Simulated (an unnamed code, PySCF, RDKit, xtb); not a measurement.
# Isomers of MoH2ClO2F3, a sample narrowed down

Which of a sample of isomers of MoH2ClO2F3 is the most stable in the gas at 298.15 K, and what are its properties? The sample is small against all isomers, and the most stable one of this formula need not be in it. One structure proposed beforehand is put among the starts (marked given), to see whether the search confirms or beats it.

Plan: many cheap relaxations first (GFN2-xTB), then density-functional screening, relaxation at PBE0-D4/def2-SVP, vibrations (at GFN2-xTB) and a final energy. The numbers are computed, not measured.

1 further run of the same task is left out (set aside as unsound or not needed).

## Step 1: Possible bonding patterns

Isomers were drawn by moving bonds and hydrogen atoms under normal valences; this is a sample, not all of them. O–O, O–halogen and N–halogen bonds and N–N–N chains are not drawn. That gives 1 candidate.

```csv
label,SMILES,spin
c419,[OH][Mo]([OH])([F])([F])([F])[Cl],singlet
```

Candidates are built by distance geometry, with a force field where one applies, in up to four conformers (letters a to d). 6 more come from a given structure, shaken or with two atoms exchanged.

## Step 2: Cheap relaxation of all starts

All 10 starts are relaxed the same way. One of them, c405 (given structure with two atoms exchanged), in full:

Contents of start.xyz:

```xyz
9
c405
Cl     1.723800    -0.833300    -1.419700
F     -0.526200    -1.711600     0.580300
F      0.373700     1.906500    -0.939800
F     -1.575700     0.972100     0.830700
Mo    -0.099000     0.141700    -0.187700
O     -1.239700    -0.145700    -1.711600
O      1.121600     0.455900     1.355400
H     -0.667500    -2.232100    -0.228100
H      0.977600     1.400100     1.703500
```

The run is started by

```sh
$ xtb start.xyz --gfn 2 --opt
```

What it wrote, shortened:

```text
* xtb version 6.7.1
[...]
          :  # basis functions                  42          :
[...]
          :  # electrons                        48          :
[...]
          :  Hamiltonian                  GFN2-xTB          :
[...]
          :  net charge                          0          :
          :  unpaired electrons                  0          :
[...]
   *** convergence criteria satisfied after 17 iterations ***
[...]
   *** GEOMETRY OPTIMIZATION CONVERGED AFTER 53 ITERATIONS ***
[...]
   *** convergence criteria satisfied after 3 iterations ***
[...]
         ::                     SUMMARY                     ::
         :::::::::::::::::::::::::::::::::::::::::::::::::::::
         :: total energy             -30.161254564077 Eh    ::
         :: gradient norm              0.000302267272 Eh/a0 ::
         :: HOMO-LUMO gap              3.741218406677 eV    ::
         ::.................................................::
         :: SCC energy               -30.243301643131 Eh    ::
         :: -> isotropic ES            0.171577155351 Eh    ::
         :: -> anisotropic ES         -0.004222938393 Eh    ::
         :: -> anisotropic XC         -0.001641066944 Eh    ::
         :: -> dispersion             -0.007301888002 Eh    ::
         :: repulsion energy           0.082047079055 Eh    ::
         :: add. restraining           0.000000000000 Eh    ::
         :: total charge              -0.000000000000 e     ::
         :::::::::::::::::::::::::::::::::::::::::::::::::::::
[...]
        24        2.0000           -0.4738516             -12.8942 (HOMO)
        25                         -0.3363643              -9.1529 (LUMO)
[...]
     #   Z          covCN         q      C6AA      α(0)
     1  17          0.843    -0.075   101.428    15.407
     2   9          0.741    -0.410    13.649     4.363
     3   9          0.739    -0.350    12.909     4.243
     4   9          0.738    -0.333    12.705     4.210
     5  42          3.925     1.309   318.182    36.690
     6   8          0.807    -0.499    23.787     6.538
     7   8          1.609    -0.470    22.276     6.370
     8   1          0.744     0.446     0.417     1.020
     9   1          0.806     0.380     0.522     1.135
[...]
     #   Z sym  total        # sym  WBO       # sym  WBO       # sym  WBO
 ---------------------------------------------------------------------------
     1  17      1.594 --     5      1.326
     2   9      0.878 --     8      0.703     5      0.121
     3   9      1.145 --     5      0.964
     4   9      1.176 --     5      0.993
     5  42      6.725 --     6      1.974     1      1.326     7      1.286
                             4      0.993     3      0.964     2      0.121
     6   8      2.351 --     5      1.974
     7   8      2.345 --     5      1.286     9      0.815
     8   1      0.801 --     2      0.703
     9   1      0.855 --     7      0.815
 ---------------------------------------------------------------------------
[...]
molecular dipole:
                 x           y           z       tot (Debye)
 q only:        0.520       1.317       0.690
   full:        0.792       1.903       0.960       5.779
molecular quadrupole (traceless):
[...]
          | TOTAL ENERGY              -30.161254564077 Eh   |
          | GRADIENT NORM               0.000302267272 Eh/α |
          | HOMO-LUMO GAP               3.741218406677 eV   |
           -------------------------------------------------
[...]
```

## Step 3: What the search left

10 of the 10 relaxations converged; the search merged 6 into others by its test of bonds and energy. 4 distinct structures remain:

```csv
label,start,SMILES after,spin,energy (kcal/mol),note
c419c,drawn,[OH][Mo]([OH])([F])([F])([F])[Cl],singlet,0.0,
c449,altered,[OH][Mo]([OH])([F])([F])([F])[Cl],singlet,1.3,
c405,altered,[FH].[O][Mo]([OH])([F])([F])[Cl] ‡,singlet,43.4,loosely bound
c740,altered,[OH][Mo]([OH])([F])([F])([F])[Cl] ‡,triplet,82.3,
```

‡ marks the bonded skeleton alone, with all bonds drawn single: no Lewis structure was assigned that passes a check against the bond lengths.

GFN2-xTB has no spin polarisation, so it can't rank spin states and is rough for open shells.

## Step 4: Single points on the low minima

A choice of the minima (the low ones first, few conformers of a pattern, up to a cap) and the lowest that fell apart get a single point at r2SCAN-D4/def2-SVP on the tight-binding geometry, and one at HF/STO-3G for comparison. Some singlets are also tried as triplets at the same geometry (label ending in t). The first, c449:

Contents of input.yaml:

```yaml
basis:
  gaussian:
    orbitals: def2-SVP
crystal:
  periodic: [false, false, false]
  atoms:
    - {symbol: Cl, position_ang: [1.643833, -0.598047, -1.481374]}
    - {symbol: F, position_ang: [-1.059650, 0.104390, -1.873889]}
    - {symbol: F, position_ang: [0.330039, 1.817559, -0.853258]}
    - {symbol: F, position_ang: [-1.595727, 0.925218, 0.372924]}
    - {symbol: Mo, position_ang: [-0.109961, 0.160453, -0.367712]}
    - {symbol: O, position_ang: [-0.679118, -1.433555, 0.034111]}
    - {symbol: O, position_ang: [0.783868, 0.370949, 1.108977]}
    - {symbol: H, position_ang: [-1.109809, -2.279980, 0.180778]}
    - {symbol: H, position_ang: [1.246648, 0.630729, 1.910248]}
hamiltonian:
  xc: {name: r2SCAN}
  dispersion: d4
scf:
  lower_state_search: off
output: {orbitals: {seedname: orbitals}}
```

The run is started by

```sh
$ dft run input.yaml --threads 2 --pin off --max-ram 6090MiB --events-out events.jsonl --progress --plain --runs-dir runs
```

What it wrote, shortened:

```text
Warning: RAYON_NUM_THREADS=2 ignored (pool sized by the plan → 2); use --threads N
Functional definition: r2SCAN
  name "r2SCAN"
[...]
1344 factors; their error is unknown
[...]
mean field -26642.32917180 eV, -979.0875382444 hartree, gradient 2.9e-6 eV, S^2 0.000000; 0 other end points of the search recorded, 0 dependent functions left out
reference -26642.32919959 eV, -979.0875392655 hartree; 38, 38 occupied and 91, 91 virtual orbitals, 1344 factors
Total energy: -26642.39214655 eV, -979.0898525239 hartree
Checks for a lower state left out: stability, starts, cluster_reference, orbital_swaps, neighbouring_geometries, increment
```

It took 5.1 s on 2 threads of Arm Neoverse V1, shared host; peak memory 0.17 GiB.

Relative energies in kcal/mol, each column from its lowest structure that stays in one piece:

```csv
label,SMILES,spin,GFN2-xTB,HF/STO-3G,r2SCAN-D4/def2-SVP
c449,[OH][Mo]([OH])([F])([F])([F])[Cl],singlet,1.3,0.0,0.0
c419c,[OH][Mo]([OH])([F])([F])([F])[Cl],singlet,0.0,2.8,2.7
c405,[FH].[O][Mo]([OH])([F])([F])[Cl] ‡,singlet,43.4,21.2,5.4
c740,[OH][Mo]([OH])([F])([F])([F])[Cl] ‡,triplet,82.3,18.6,44.4
c405t,[FH].[O][Mo]([OH])([F])([F])[Cl] ‡,triplet,–,–,92.7
```

‡ marks the bonded skeleton alone, with all bonds drawn single: no Lewis structure was assigned that passes a check against the bond lengths.

## Step 5: Third filter: density-functional geometries

3 candidates are relaxed at PBE0-D4/def2-SVP (chosen among the lowest in one piece). The first, c449:

Contents of input.yaml:

```yaml
crystal:
  periodic: [false, false, false]
  atoms:
    - symbol: Cl
      position_ang: [1.643833, -0.598047, -1.481374]
    - symbol: F
      position_ang: [-1.059650, 0.104390, -1.873889]
    - symbol: F
      position_ang: [0.330039, 1.817559, -0.853258]
    - symbol: F
      position_ang: [-1.595727, 0.925218, 0.372924]
    - symbol: Mo
      position_ang: [-0.109961, 0.160453, -0.367712]
    - symbol: O
      position_ang: [-0.679118, -1.433555, 0.034111]
    - symbol: O
      position_ang: [0.783868, 0.370949, 1.108977]
    - symbol: H
      position_ang: [-1.109809, -2.279980, 0.180778]
    - symbol: H
      position_ang: [1.246648, 0.630729, 1.910248]
basis:
  gaussian: {orbitals: def2-SVP}
magnetization: {spin_polarized: false, initial_magnetization: 0}
relax: {f_tol: 0.006}
scf: {lower_state_search: "off"}
hamiltonian: {xc: pbe0, dispersion: d4}
```

The run is started by

```sh
$ dft run input.yaml --threads 2 --pin off --max-ram 6090MiB --events-out events.jsonl --progress --plain --runs-dir runs
```

What it wrote, shortened:

```text
Warning: RAYON_NUM_THREADS=2 ignored (pool sized by the plan → 2); use --threads N
[...]
Functional definition: PBE0
  name "PBE0"
[...]
1344 factors; integrals over basis functions are off by at most 1.8e-4 eV
[...]
mean field -26630.01075514 eV, -978.6348447818 hartree, gradient 7.9e-6 eV, S^2 0.000000; 0 other end points of the search recorded, 0 dependent functions left out
[...]
reference -26630.01081263 eV, -978.6348468945 hartree; 38, 38 occupied and 91, 91 virtual orbitals, 1344 factors
relax step   1: F+E_penalty+E_count = -26630.23593788 eV  Δ(F+E_penalty+E_count) = +0.000e0 eV  max|allowed force component| = 3.181e0 eV/Å  Δτ_max = 0.0000 Å  (19 SCF iters, accepted)
[...]
relax step   4: F+E_penalty+E_count = -26630.74488852 eV  Δ(F+E_penalty+E_count) = -1.320e-2 eV  max|allowed force component| = 2.370e-1 eV/Å  Δτ_max = 0.0478 Å  (23 SCF iters, accepted)
[...]
Atom 0 at     1.706112    -0.704790    -1.377296 Å, force    -0.000281     0.000110     0.000374 eV/Å
Atom 1 at    -1.063036     0.059919    -1.855441 Å, force    -0.000265     0.000071    -0.000570 eV/Å
Atom 2 at     0.346871     1.811271    -0.815025 Å, force     0.000072     0.000303    -0.000268 eV/Å
Atom 3 at    -1.643816     0.895920     0.480418 Å, force    -0.000118     0.000078     0.000141 eV/Å
Atom 4 at    -0.138251     0.117521    -0.255914 Å, force     0.000342    -0.000405     0.000388 eV/Å
Atom 5 at    -0.742500    -1.553886     0.128716 Å, force    -0.000174    -0.000179     0.000186 eV/Å
Atom 6 at     0.815078     0.368736     1.271638 Å, force    -0.000049     0.000354     0.000001 eV/Å
Atom 7 at    -1.248848    -2.284384    -0.248020 Å, force     0.000206    -0.000074    -0.000235 eV/Å
Atom 8 at     1.418513     0.987409     1.701730 Å, force     0.000268    -0.000258    -0.000018 eV/Å
Dipole moment:     0.134083    -0.444662     0.567739 e Å
Checks for a lower state left out: stability, starts, cluster_reference, orbital_swaps, neighbouring_geometries, increment
```

Wall time 62 s (2 threads of Arm Neoverse V1, shared host); peak memory 0.29 GiB.

Energy change by step (eV): 0.0000, -0.4816, -0.4958, -0.5090, -0.5242, -0.5505, -0.5820, -0.5889, -0.5896, -0.5914, -0.5915, -0.5915, -0.5915, -0.5915.

After the run. Bond lengths: Cl1–Mo5 2.310 Å, F2–Mo5 1.849 Å, F3–Mo5 1.848 Å, F4–Mo5 1.848 Å, Mo5–O6 1.818 Å, Mo5–O7 1.818 Å, O6–H8 0.965 Å, O7–H9 0.965 Å. Some angles: Cl1–Mo5–F2 88.2°, Cl1–Mo5–F3 88.3°, Cl1–Mo5–F4 173.7°, Cl1–Mo5–O6 92.3°, Cl1–Mo5–O7 92.2°, F2–Mo5–F3 84.2°, F2–Mo5–F4 87.2°, F2–Mo5–O6 89.3°, F2–Mo5–O7 173.5°, F3–Mo5–F4 87.0°.

## Step 6: Ranking at PBE0-D4/def2-SVP

```csv
label,spin,r2SCAN-D4/def2-SVP (kcal/mol),"PBE0-D4/def2-SVP, relaxed (kcal/mol)",time,note
c405,singlet,5.4,0.0,2.4 min,fell apart ([FH].[O][Mo]([OH])([F])([F])[Cl] ‡)
c449,singlet,0.0,1.2,62 s,
c419c,singlet,2.7,1.6,67 s,
```

‡ marks the bonded skeleton alone, with all bonds drawn single: no Lewis structure was assigned that passes a check against the bond lengths.

c405: Bond lengths: Cl1–Mo5 2.271 Å, F3–Mo5 1.860 Å, F4–Mo5 1.829 Å, Mo5–O6 1.652 Å, Mo5–O7 1.856 Å, F2–H8 0.924 Å, O7–H9 0.968 Å. Some angles: Cl1–Mo5–F3 86.3°, Cl1–Mo5–F4 90.1°, Cl1–Mo5–O6 110.6°, Cl1–Mo5–O7 138.7°, F3–Mo5–F4 158.4°, F3–Mo5–O6 98.5°, F3–Mo5–O7 83.0°, F4–Mo5–O6 102.7°, F4–Mo5–O7 85.8°, O6–Mo5–O7 110.4°.

c449: Bond lengths: Cl1–Mo5 2.310 Å, F2–Mo5 1.849 Å, F3–Mo5 1.848 Å, F4–Mo5 1.848 Å, Mo5–O6 1.818 Å, Mo5–O7 1.818 Å, O6–H8 0.965 Å, O7–H9 0.965 Å. Some angles: Cl1–Mo5–F2 88.2°, Cl1–Mo5–F3 88.3°, Cl1–Mo5–F4 173.7°, Cl1–Mo5–O6 92.3°, Cl1–Mo5–O7 92.2°, F2–Mo5–F3 84.2°, F2–Mo5–F4 87.2°, F2–Mo5–O6 89.3°, F2–Mo5–O7 173.5°, F3–Mo5–F4 87.0°.

c419c: Bond lengths: Cl1–Mo5 2.317 Å, F2–Mo5 1.854 Å, F3–Mo5 1.844 Å, F4–Mo5 1.844 Å, Mo5–O6 1.835 Å, Mo5–O7 1.806 Å, O6–H8 0.968 Å, O7–H9 0.964 Å. Some angles: Cl1–Mo5–F2 84.7°, Cl1–Mo5–F3 88.4°, Cl1–Mo5–F4 88.4°, Cl1–Mo5–O6 170.6°, Cl1–Mo5–O7 91.7°, F2–Mo5–F3 88.3°, F2–Mo5–F4 88.3°, F2–Mo5–O6 85.9°, F2–Mo5–O7 176.4°, F3–Mo5–F4 175.5°.

## Step 7: Vibrations and thermal terms

The lowest few go on as finalists (c405 drops out). In this search the thermal terms come from GFN2-xTB at its own nearest minimum. The first, c449:

Contents of start.xyz:

```xyz
9
c449
Cl     1.706112    -0.704790    -1.377296
F     -1.063036     0.059919    -1.855441
F      0.346871     1.811271    -0.815025
F     -1.643816     0.895920     0.480418
Mo    -0.138251     0.117521    -0.255914
O     -0.742500    -1.553886     0.128716
O      0.815078     0.368736     1.271638
H     -1.248848    -2.284384    -0.248020
H      1.418513     0.987409     1.701730
```

The run is started by

```sh
$ xtb start.xyz --gfn 2 --ohess tight
```

What it wrote, shortened:

```text
* xtb version 6.7.1
[...]
          :  # basis functions                  42          :
[...]
          :  # electrons                        48          :
[...]
          :  Hamiltonian                  GFN2-xTB          :
[...]
          :  net charge                          0          :
          :  unpaired electrons                  0          :
[...]
   *** convergence criteria satisfied after 17 iterations ***
[...]
   *** GEOMETRY OPTIMIZATION CONVERGED AFTER 15 ITERATIONS ***
[...]
   *** convergence criteria satisfied after 3 iterations ***
[...]
         ::                     SUMMARY                     ::
         :::::::::::::::::::::::::::::::::::::::::::::::::::::
         :: total energy             -30.228307672050 Eh    ::
         :: gradient norm              0.000124423462 Eh/a0 ::
         :: HOMO-LUMO gap              3.886606936749 eV    ::
         ::.................................................::
         :: SCC energy               -30.303150191712 Eh    ::
         :: -> isotropic ES            0.177015333292 Eh    ::
         :: -> anisotropic ES         -0.005830568998 Eh    ::
         :: -> anisotropic XC         -0.005604432034 Eh    ::
         :: -> dispersion             -0.007563980998 Eh    ::
         :: repulsion energy           0.074842519662 Eh    ::
         :: add. restraining           0.000000000000 Eh    ::
         :: total charge              -0.000000000000 e     ::
         :::::::::::::::::::::::::::::::::::::::::::::::::::::
[...]
        24        2.0000           -0.4558445             -12.4042 (HOMO)
        25                         -0.3130142              -8.5176 (LUMO)
[...]
molecular dipole:
                 x           y           z       tot (Debye)
 q only:        0.558      -1.367       1.537
   full:        0.279      -1.280       1.772       5.602
molecular quadrupole (traceless):
[...]
          | TOTAL ENERGY              -30.228307672057 Eh   |
          | TOTAL ENTHALPY            -30.184687919120 Eh   |
          | TOTAL FREE ENERGY         -30.229531335401 Eh   |
          | GRADIENT NORM               0.000124499454 Eh/α |
[...]
```

## Step 8: Zero-point energy and free-energy terms

As xtb prints them, at 298.15 K, with its own treatment of low modes:

```csv
label,SMILES,spin,lowest mode (cm⁻¹),zero-point (kcal/mol),G − E (kcal/mol)
c449,[OH][Mo]([OH])([F])([F])([F])[Cl],singlet,151,20.7,-0.8
c419c,[OH][Mo]([OH])([F])([F])([F])[Cl],singlet,145,20.7,-0.7
```

## Step 9: Last filter: a higher level

Single points at CCSD(T)/def2-SVP + MP2/def2-TZVPP - MP2/def2-SVP on the refined geometries decide the order.

c449, CCSD(T)/def2-SVP:

Contents of input.yaml:

```yaml
crystal:
  periodic: [false, false, false]
  atoms:
    - symbol: Cl
      position_ang: [1.706112, -0.704790, -1.377296]
    - symbol: F
      position_ang: [-1.063036, 0.059919, -1.855441]
    - symbol: F
      position_ang: [0.346871, 1.811271, -0.815025]
    - symbol: F
      position_ang: [-1.643816, 0.895920, 0.480418]
    - symbol: Mo
      position_ang: [-0.138251, 0.117521, -0.255914]
    - symbol: O
      position_ang: [-0.742500, -1.553886, 0.128716]
    - symbol: O
      position_ang: [0.815078, 0.368736, 1.271638]
    - symbol: H
      position_ang: [-1.248848, -2.284384, -0.248020]
    - symbol: H
      position_ang: [1.418513, 0.987409, 1.701730]
basis:
  gaussian: {orbitals: def2-SVP}
correlation: {method: ccsd_t, frozen_orbitals: {O: 1, Cl: 5, H: 0, F: 1, Mo: 0}}
```

The run is started by

```sh
$ dft run input.yaml --threads 2 --pin off --max-ram 6090MiB --events-out events.jsonl --progress --plain --runs-dir runs
```

What it wrote, shortened:

```text
Warning: RAYON_NUM_THREADS=2 ignored (pool sized by the plan → 2); use --threads N
Functional definition: HF
  name "HF"
[...]
1225 factors; integrals over basis functions are off by at most 8.9e-4 eV
[...]
mean field -26551.95714575 eV, -975.7664275434 hartree, gradient 3.3e-6 eV, S^2 0.000000; 0 other end points of the search recorded, 0 dependent functions left out
10 core orbitals not correlated: weight in the atoms' cores, before any rotation towards them, 1.000 or more for the frozen orbitals, at most 0.000 for the correlated occupied ones
reference -26551.95714575 eV, -975.7664275434 hartree; 28, 28 occupied and 91, 91 virtual orbitals, 1225 factors
second order -41.86625895 eV of doubles, -0.00000000 eV of singles
cycle   1  -38.17698484 eV  change     3.7e0 eV  update   3.5e-1
[...]
cycle  13  -40.57567324 eV  change   -6.7e-5 eV  update   1.8e-5
perturbative correction -1.78567724 eV, -0.0656224281 hartree
Total energy: -26594.31849623 eV, -977.3231784600 hartree
```

Run time: 90 s. Hardware: 2 threads of Arm Neoverse V1, shared host; peak memory 1 GiB.

## Step 10: c449 at MP2/def2-TZVPP

Contents of input.yaml:

```yaml
crystal:
  periodic: [false, false, false]
  atoms:
    - {symbol: Cl, position_ang: [1.706112, -0.704790, -1.377296]}
    - {symbol: F, position_ang: [-1.063036, 0.059919, -1.855441]}
    - {symbol: F, position_ang: [0.346871, 1.811271, -0.815025]}
    - {symbol: F, position_ang: [-1.643816, 0.895920, 0.480418]}
    - {symbol: Mo, position_ang: [-0.138251, 0.117521, -0.255914]}
    - {symbol: O, position_ang: [-0.742500, -1.553886, 0.128716]}
    - {symbol: O, position_ang: [0.815078, 0.368736, 1.271638]}
    - {symbol: H, position_ang: [-1.248848, -2.284384, -0.248020]}
    - {symbol: H, position_ang: [1.418513, 0.987409, 1.701730]}
basis:
  gaussian: {orbitals: def2-TZVPP}
correlation: {method: mp2, frozen_orbitals: {O: 1, Cl: 5, H: 0, F: 1, Mo: 0}}
```

The run is started by

```sh
$ dft run input.yaml --threads 2 --pin off --max-ram 6090MiB --events-out events.jsonl --progress --plain --runs-dir runs
```

What it wrote:

```text
Warning: RAYON_NUM_THREADS=2 ignored (pool sized by the plan → 2); use --threads N
[... 2 set-up lines as earlier in the session ...]
  exchange = exact_x
  correlation = 0
1843 factors; integrals over basis functions are off by at most 5.7e-4 eV
mean field evaluation 1: about -26559.1561 eV, gradient 9.0e1 eV
mean field evaluation 2: about -26559.5151 eV, gradient 9.0e1 eV
mean field evaluation 4: about -26572.8121 eV, gradient 1.1e1 eV
mean field evaluation 8: about -26573.0633 eV, gradient 1.4e0 eV
mean field evaluation 16: about -26573.0696 eV, gradient 2.2e-6 eV
mean field -26573.06958746 eV, -976.5422954658 hartree, gradient 2.1e-6 eV, S^2 0.000000; 0 other end points of the search recorded, 0 dependent functions left out
10 core orbitals not correlated: weight in the atoms' cores, before any rotation towards them, 1.000 or more for the frozen orbitals, at most 0.000 for the correlated occupied ones
reference -26573.06958746 eV, -976.5422954658 hartree; 28, 28 occupied and 243, 243 virtual orbitals, 1843 factors
second order -55.72431926 eV of doubles, -0.00000000 eV of singles
Total energy: -26628.79390672 eV, -978.5901264272 hartree
```

Run time: 17 s. Hardware: 2 threads of Arm Neoverse V1, shared host; peak memory 0.85 GiB.

[end of part 1 of 2]
